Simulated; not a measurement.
# A workflow on CH5Ge (SMILES [CH3][GeH2]), part 2 of 2

Earlier steps stand in the parts before.

## 6. Overview of the runs

```
run                                                         level  broken bond      fragment atoms   partner   energy (Eh)  wall time
  1       UB3LYP/def2-SVP (paw set gaussian, start density atoms)            –                   –      base  -2117.826722       17 s
  2        B3LYP/def2-SVP (paw set gaussian, start density atoms)            –                   –    cation  -2117.556339       18 s
  3        B3LYP/def2-SVP (paw set gaussian, start density atoms)            –                   –     anion  -2117.868376       18 s
  4        B3LYP/def2-SVP (paw set gaussian, start density atoms)       (4, 1)  (1, 2, 3, 5, 6, 7)  fragment  -2117.203459       21 s
  5        B3LYP/def2-SVP (paw set gaussian, start density atoms)       (7, 2)  (1, 2, 3, 4, 5, 6)  fragment  -2117.228148       14 s
  6        B3LYP/def2-SVP (paw set gaussian, start density atoms)       (2, 1)           (2, 6, 7)  fragment  -2077.932431      3.9 s
  7       UB3LYP/def2-SVP (paw set gaussian, start density atoms)       (2, 1)        (1, 3, 4, 5)  fragment    -39.809410        3 s
  8       UPBE/def2-TZVPP (paw set gaussian, start density atoms)            –                   –      base  -2117.703996      3.9 s
  9        PBE/def2-TZVPP (paw set gaussian, start density atoms)            –                   –    cation  -2117.435876      2.2 s
 10        PBE/def2-TZVPP (paw set gaussian, start density atoms)            –                   –     anion  -2117.746801      2.2 s
 11       UPBE/def2-TZVPP (paw set gaussian, start density atoms)       (4, 1)                 (4)  fragment     -0.499616      0.1 s
 12        PBE/def2-TZVPP (paw set gaussian, start density atoms)       (4, 1)  (1, 2, 3, 5, 6, 7)  fragment  -2117.087559      1.8 s
 13       UPBE/def2-TZVPP (paw set gaussian, start density atoms)       (7, 2)                 (7)  fragment     -0.499616      0.1 s
 14        PBE/def2-TZVPP (paw set gaussian, start density atoms)       (7, 2)  (1, 2, 3, 4, 5, 6)  fragment  -2117.107474        2 s
 15        PBE/def2-TZVPP (paw set gaussian, start density atoms)       (2, 1)           (2, 6, 7)  fragment  -2077.822390     0.62 s
 16       UPBE/def2-TZVPP (paw set gaussian, start density atoms)       (2, 1)        (1, 3, 4, 5)  fragment    -39.789027     0.85 s
 17     UB3LYP/def2-TZVPP (paw set gaussian, start density atoms)            –                   –      base  -2118.139316      5.4 s
 18      B3LYP/def2-TZVPP (paw set gaussian, start density atoms)            –                   –    cation  -2117.868593      3.3 s
 19      B3LYP/def2-TZVPP (paw set gaussian, start density atoms)            –                   –     anion  -2118.185026        3 s
 20     UB3LYP/def2-TZVPP (paw set gaussian, start density atoms)       (4, 1)                 (4)  fragment     -0.502154     0.12 s
 21      B3LYP/def2-TZVPP (paw set gaussian, start density atoms)       (4, 1)  (1, 2, 3, 5, 6, 7)  fragment  -2117.515499      2.5 s
 22     UB3LYP/def2-TZVPP (paw set gaussian, start density atoms)       (7, 2)                 (7)  fragment     -0.502154     0.12 s
 23      B3LYP/def2-TZVPP (paw set gaussian, start density atoms)       (7, 2)  (1, 2, 3, 4, 5, 6)  fragment  -2117.539493      2.7 s
 24      B3LYP/def2-TZVPP (paw set gaussian, start density atoms)       (2, 1)           (2, 6, 7)  fragment  -2078.197160     0.78 s
 25     UB3LYP/def2-TZVPP (paw set gaussian, start density atoms)       (2, 1)        (1, 3, 4, 5)  fragment    -39.859586     0.83 s
 26        UHF/def2-TZVPP (paw set gaussian, start density atoms)            –                   –      base  -2116.126086      3.3 s
 27         HF/def2-TZVPP (paw set gaussian, start density atoms)            –                   –    cation  -2115.875268      1.6 s
 28         HF/def2-TZVPP (paw set gaussian, start density atoms)            –                   –     anion  -2116.127396      2.2 s
 29        UHF/def2-TZVPP (paw set gaussian, start density atoms)       (4, 1)                 (4)  fragment     -0.499810     0.08 s
 30         HF/def2-TZVPP (paw set gaussian, start density atoms)       (4, 1)  (1, 2, 3, 5, 6, 7)  fragment  -2115.503621      1.5 s
 31        UHF/def2-TZVPP (paw set gaussian, start density atoms)       (7, 2)                 (7)  fragment     -0.499810     0.06 s
 32         HF/def2-TZVPP (paw set gaussian, start density atoms)       (7, 2)  (1, 2, 3, 4, 5, 6)  fragment  -2115.534525      1.4 s
 33         HF/def2-TZVPP (paw set gaussian, start density atoms)       (2, 1)           (2, 6, 7)  fragment  -2076.476119     0.36 s
 34        UHF/def2-TZVPP (paw set gaussian, start density atoms)       (2, 1)        (1, 3, 4, 5)  fragment    -39.578018     0.22 s
 35       UMP2/def2-TZVPP (paw set gaussian, start density atoms)            –                   –      base  -2116.552410      4.2 s
 36        MP2/def2-TZVPP (paw set gaussian, start density atoms)            –                   –    cation  -2116.286316      2.9 s
 37        MP2/def2-TZVPP (paw set gaussian, start density atoms)            –                   –     anion  -2116.588060      3.6 s
 38        UHF/def2-TZVPP (paw set gaussian, start density atoms)       (4, 1)                 (4)  fragment     -0.499810     0.06 s
 39        MP2/def2-TZVPP (paw set gaussian, start density atoms)       (4, 1)  (1, 2, 3, 5, 6, 7)  fragment  -2115.937858      3.3 s
 40        UHF/def2-TZVPP (paw set gaussian, start density atoms)       (7, 2)                 (7)  fragment     -0.499810     0.06 s
 41        MP2/def2-TZVPP (paw set gaussian, start density atoms)       (7, 2)  (1, 2, 3, 4, 5, 6)  fragment  -2115.951540      2.9 s
 42        MP2/def2-TZVPP (paw set gaussian, start density atoms)       (2, 1)           (2, 6, 7)  fragment  -2076.714974     0.75 s
 43       UMP2/def2-TZVPP (paw set gaussian, start density atoms)       (2, 1)        (1, 3, 4, 5)  fragment    -39.735803     0.36 s
 44  U-wB97M-V/def2-TZVPP (paw set gaussian, start density atoms)            –                   –      base  -2117.930007       15 s
 45    wB97M-V/def2-TZVPP (paw set gaussian, start density atoms)            –                   –    cation  -2117.663679        9 s
 46    wB97M-V/def2-TZVPP (paw set gaussian, start density atoms)            –                   –     anion  -2117.972481      9.6 s
 47  U-wB97M-V/def2-TZVPP (paw set gaussian, start density atoms)       (4, 1)                 (4)  fragment     -0.494111     0.34 s
 48    wB97M-V/def2-TZVPP (paw set gaussian, start density atoms)       (4, 1)  (1, 2, 3, 5, 6, 7)  fragment  -2117.311983      8.7 s
 49  U-wB97M-V/def2-TZVPP (paw set gaussian, start density atoms)       (7, 2)                 (7)  fragment     -0.494111     0.26 s
 50    wB97M-V/def2-TZVPP (paw set gaussian, start density atoms)       (7, 2)  (1, 2, 3, 4, 5, 6)  fragment  -2117.337504      7.5 s
 51    wB97M-V/def2-TZVPP (paw set gaussian, start density atoms)       (2, 1)           (2, 6, 7)  fragment  -2078.020355      2.4 s
 52  U-wB97M-V/def2-TZVPP (paw set gaussian, start density atoms)       (2, 1)        (1, 3, 4, 5)  fragment    -39.818624      2.3 s
 53   U-r2SCAN/def2-TZVPP (paw set gaussian, start density atoms)            –                   –      base  -2118.049166      6.9 s
 54     r2SCAN/def2-TZVPP (paw set gaussian, start density atoms)            –                   –    cation  -2117.775265      4.2 s
 55     r2SCAN/def2-TZVPP (paw set gaussian, start density atoms)            –                   –     anion  -2118.089290      3.9 s
 56   U-r2SCAN/def2-TZVPP (paw set gaussian, start density atoms)       (4, 1)                 (4)  fragment     -0.499927      0.4 s
 57     r2SCAN/def2-TZVPP (paw set gaussian, start density atoms)       (4, 1)  (1, 2, 3, 5, 6, 7)  fragment  -2117.425533      3.6 s
 58   U-r2SCAN/def2-TZVPP (paw set gaussian, start density atoms)       (7, 2)                 (7)  fragment     -0.499927     0.32 s
 59     r2SCAN/def2-TZVPP (paw set gaussian, start density atoms)       (7, 2)  (1, 2, 3, 4, 5, 6)  fragment  -2117.442923      3.9 s
 60     r2SCAN/def2-TZVPP (paw set gaussian, start density atoms)       (2, 1)           (2, 6, 7)  fragment  -2078.126401      1.3 s
 61   U-r2SCAN/def2-TZVPP (paw set gaussian, start density atoms)       (2, 1)        (1, 3, 4, 5)  fragment    -39.828719      1.6 s
 62   UPBE0-D4/def2-TZVPP (paw set gaussian, start density atoms)            –                   –      base  -2117.772538      5.4 s
 63    PBE0-D4/def2-TZVPP (paw set gaussian, start density atoms)            –                   –    cation  -2117.502409      3.3 s
 64    PBE0-D4/def2-TZVPP (paw set gaussian, start density atoms)            –                   –     anion  -2117.813332        3 s
 65   UPBE0-D4/def2-TZVPP (paw set gaussian, start density atoms)       (4, 1)                 (4)  fragment     -0.501036      0.1 s
 66    PBE0-D4/def2-TZVPP (paw set gaussian, start density atoms)       (4, 1)  (1, 2, 3, 5, 6, 7)  fragment  -2117.148148      2.5 s
 67   UPBE0-D4/def2-TZVPP (paw set gaussian, start density atoms)       (7, 2)                 (7)  fragment     -0.501036      0.1 s
 68    PBE0-D4/def2-TZVPP (paw set gaussian, start density atoms)       (7, 2)  (1, 2, 3, 4, 5, 6)  fragment  -2117.170225      2.5 s
 69    PBE0-D4/def2-TZVPP (paw set gaussian, start density atoms)       (2, 1)           (2, 6, 7)  fragment  -2077.876616     0.74 s
 70   UPBE0-D4/def2-TZVPP (paw set gaussian, start density atoms)       (2, 1)        (1, 3, 4, 5)  fragment    -39.800179     0.84 s
 71     USVWN5/def2-TZVPP (paw set gaussian, start density atoms)            –                   –      base  -2114.523275        2 s
 72      SVWN5/def2-TZVPP (paw set gaussian, start density atoms)            –                   –    cation  -2114.253561      1.4 s
 73      SVWN5/def2-TZVPP (paw set gaussian, start density atoms)            –                   –     anion  -2114.571643      1.4 s
 74     USVWN5/def2-TZVPP (paw set gaussian, start density atoms)       (4, 1)                 (4)  fragment     -0.478344     0.08 s
 75      SVWN5/def2-TZVPP (paw set gaussian, start density atoms)       (4, 1)  (1, 2, 3, 5, 6, 7)  fragment  -2113.920921      1.6 s
 76     USVWN5/def2-TZVPP (paw set gaussian, start density atoms)       (7, 2)                 (7)  fragment     -0.478344      0.1 s
 77      SVWN5/def2-TZVPP (paw set gaussian, start density atoms)       (7, 2)  (1, 2, 3, 4, 5, 6)  fragment  -2113.935621      1.7 s
 78      SVWN5/def2-TZVPP (paw set gaussian, start density atoms)       (2, 1)           (2, 6, 7)  fragment  -2074.966871     0.48 s
 79     USVWN5/def2-TZVPP (paw set gaussian, start density atoms)       (2, 1)        (1, 3, 4, 5)  fragment    -39.443104     0.44 s
 80    UB2PLYP/def2-TZVPP (paw set gaussian, start density atoms)            –                   –      base  -2117.671568      8.1 s
 81     B2PLYP/def2-TZVPP (paw set gaussian, start density atoms)            –                   –    cation  -2117.404467      5.4 s
 82     B2PLYP/def2-TZVPP (paw set gaussian, start density atoms)            –                   –     anion  -2117.711905      5.7 s
 83    UB2PLYP/def2-TZVPP (paw set gaussian, start density atoms)       (4, 1)                 (4)  fragment     -0.498613      0.1 s
 84     B2PLYP/def2-TZVPP (paw set gaussian, start density atoms)       (4, 1)  (1, 2, 3, 5, 6, 7)  fragment  -2117.053865      5.4 s
 85    UB2PLYP/def2-TZVPP (paw set gaussian, start density atoms)       (7, 2)                 (7)  fragment     -0.498613      0.1 s
 86     B2PLYP/def2-TZVPP (paw set gaussian, start density atoms)       (7, 2)  (1, 2, 3, 4, 5, 6)  fragment  -2117.073641      4.8 s
 87     B2PLYP/def2-TZVPP (paw set gaussian, start density atoms)       (2, 1)           (2, 6, 7)  fragment  -2077.771380      1.5 s
 88    UB2PLYP/def2-TZVPP (paw set gaussian, start density atoms)       (2, 1)        (1, 3, 4, 5)  fragment    -39.811333      1.1 s
```

## 7. Outcome

This closing draws on all 2 parts.

```
                                                                                                                                           quantity         value
                                                                                                                          CH3, run 88: total energy  -39.81133 Eh
                                                                                                                                  CH3, run 88: ⟨S²⟩         0.756
                          adiabatic electron affinity (to the singlet anion, shapes relaxed at B3LYP/def2-SVP, no zero-point term), UPBE/def2-TZVPP      1.165 eV
                          adiabatic electron affinity (to the singlet anion, shapes relaxed at B3LYP/def2-SVP, no zero-point term), UMP2/def2-TZVPP      0.970 eV
                       adiabatic electron affinity (to the singlet anion, shapes relaxed at B3LYP/def2-SVP, no zero-point term), UB2PLYP/def2-TZVPP      1.098 eV
   dissociation energy of the Ge2–C1 bond into singlet GeH2 and doublet CH3 (shapes relaxed at B3LYP/def2-SVP, no zero-point term), UPBE/def2-TZVPP      2.519 eV
dissociation energy of the H4–C1 bond into doublet H and singlet CH4Ge (shapes relaxed at B3LYP/def2-SVP, no zero-point term), U-wB97M-V/def2-TZVPP      3.372 eV
   dissociation energy of the H4–C1 bond into doublet H and singlet CH4Ge (shapes relaxed at B3LYP/def2-SVP, no zero-point term), USVWN5/def2-TZVPP      3.374 eV
                    adiabatic ionisation energy (to the singlet cation, shapes relaxed at B3LYP/def2-SVP, no zero-point term), U-wB97M-V/def2-TZVPP      7.247 eV
                       adiabatic ionisation energy (to the singlet cation, shapes relaxed at B3LYP/def2-SVP, no zero-point term), USVWN5/def2-TZVPP      7.339 eV
```

In words: At UPBE/def2-TZVPP: the adiabatic electron affinity (to the singlet anion, shapes relaxed at B3LYP/def2-SVP, no zero-point term) is 1.16 eV (27 kcal/mol). At UMP2/def2-TZVPP: the adiabatic electron affinity (to the singlet anion, shapes relaxed at B3LYP/def2-SVP, no zero-point term) is 0.97 eV (22.4 kcal/mol). At UB2PLYP/def2-TZVPP: the adiabatic electron affinity (to the singlet anion, shapes relaxed at B3LYP/def2-SVP, no zero-point term) is 1.10 eV (106 kJ/mol). At UPBE/def2-TZVPP: the dissociation energy of the Ge2–C1 bond into singlet GeH2 and doublet CH3 (shapes relaxed at B3LYP/def2-SVP, no zero-point term) is 2.52 eV (243 kJ/mol). At U-wB97M-V/def2-TZVPP: the dissociation energy of the H4–C1 bond into doublet H and singlet CH4Ge (shapes relaxed at B3LYP/def2-SVP, no zero-point term) is 3.37 eV (78 kcal/mol). At USVWN5/def2-TZVPP: the dissociation energy of the H4–C1 bond into doublet H and singlet CH4Ge (shapes relaxed at B3LYP/def2-SVP, no zero-point term) is 3.37 eV (326 kJ/mol). Totals of different functionals can't be ranked against each other. In runs 39, 41, 42 the log says that unrestricted orbitals would lower the reference, so the values rest on an unstable closed-shell determinant (other closed-shell runs at this shape may share the fault). All runs together took 5 min, the longest 21 s.

Hardware used for the timed runs behind this: one thread of Intel Xeon Platinum 8259CL (Skylake/Cascade Lake). The hosts were shared with other jobs. The program was a development build.
